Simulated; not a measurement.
# Cd4BiB3O10: the cost of one run

Computed with an electronic-structure code (DFT, PBE, plane-wave PAW, default files, scalar-relativistic, as far as a step names no other, unless a step's input says otherwise).

1 further run of the same task is left out (it didn't finish).

**1. The starting structure**

It takes space group Cm (No. 8, monoclinic). The conventional cell has a = 8.129 Å, b = 16.041 Å, c = 3.567 Å, α = 90.00°, β = 100.29°, γ = 90.00°. Cd (site symmetry 1) has 6 O at 2.30 to 2.39 Å as nearest neighbours. Around Cd (site symmetry 1) lie 5 O at 2.29 to 2.48 Å. B (site symmetry 1) is surrounded by 3 O at 1.38 to 1.41 Å. B (site symmetry m) is surrounded by 3 O at 1.39 Å. Bi (site symmetry m) has 6 O at 2.31 to 2.49 Å as nearest neighbours. O (site symmetry 1) is surrounded by 1 B at 1.41 Å. O (site symmetry 1) has 1 B at 1.38 Å as nearest neighbours. Only part of the 11 independent sites is listed.

Coordinates:

```
Cd B Bi O
1.0
     4.06438   -8.02035    0.00000
     4.06438    8.02035    0.00000
    -0.63704    0.00000    3.50959
Cd B Bi O
4 3 1 10
Cartesian
  4.2116 6.1738 2.9219
  4.2116 -6.1738 2.9219
  5.6477 -2.8611 0.5271
  5.6477 2.8611 0.5271
  2.7779 3.1981 2.0434
  2.7779 -3.1981 2.0434
  6.5375 0.0000 0.7447
  3.2544 0.0000 1.7542
  3.9076 -2.3599 2.0527
  3.9076 2.3599 2.0527
  2.7778 4.3777 2.7536
  2.7778 -4.3777 2.7536
  1.6391 -2.8225 1.3547
  1.6391 2.8225 1.3547
  7.1866 -1.2105 0.9309
  7.1866 1.2105 0.9309
  5.2055 0.0000 0.3583
  1.4842 0.0000 3.2339
```

**2. Single point at the given positions**

File input.yaml:

```yaml
crystal:
  lattice:
    - [4.0643786597, -8.020347, 0.0]
    - [4.0643786597, 8.020347, 0.0]
    - [-0.6370384463, 0.0, 3.5095929991]
  atoms:
    - { symbol: Cd, position: [0.19847, 0.968236, 0.832546] }
    - { symbol: Cd, position: [0.968236, 0.19847, 0.832546] }
    - { symbol: Cd, position: [0.884913, 0.528185, 0.150188] }
    - { symbol: Cd, position: [0.528185, 0.884913, 0.150188] }
    - { symbol: B, position: [0.187988, 0.586733, 0.582222] }
    - { symbol: B, position: [0.586733, 0.187988, 0.582222] }
    - { symbol: B, position: [0.820875, 0.820875, 0.21219] }
    - { symbol: Bi, position: [0.439525, 0.439525, 0.499844] }
    - { symbol: O, position: [0.673671, 0.379436, 0.584875] }
    - { symbol: O, position: [0.379436, 0.673671, 0.584875] }
    - { symbol: O, position: [0.130304, 0.676128, 0.784579] }
    - { symbol: O, position: [0.676128, 0.130304, 0.784579] }
    - { symbol: O, position: [0.407853, 0.055931, 0.386005] }
    - { symbol: O, position: [0.055931, 0.407853, 0.386005] }
    - { symbol: O, position: [0.980349, 0.829424, 0.265239] }
    - { symbol: O, position: [0.829424, 0.980349, 0.265239] }
    - { symbol: O, position: [0.648383, 0.648383, 0.102105] }
    - { symbol: O, position: [0.254803, 0.254803, 0.921454] }
kpoints:
  mp_grid: { grid: [3, 3, 6] }
scf:
  occupations: { method: fermi_dirac, width: 0.02 }
hamiltonian:
  xc: pbe
  pseudopotentials: { kind: paw }
output:
  forces: true
  stress: true
  populations: true
  efg:
    quadrupole_moments_barn: { B: 0.04059, Bi: -0.516, O: -0.02558 }
    contact_densities: true
```

Launch:

```console
> dft run input.yaml --threads 1 --pin off --max-ram 3072MiB --backend cpu --events-out ev --progress --plain --runs-dir out
```

Q: Estimate wall time and peak memory on 1 thread of an x86-64 CPU, shared host.

About 79 s, with a peak of 0.75 GiB.
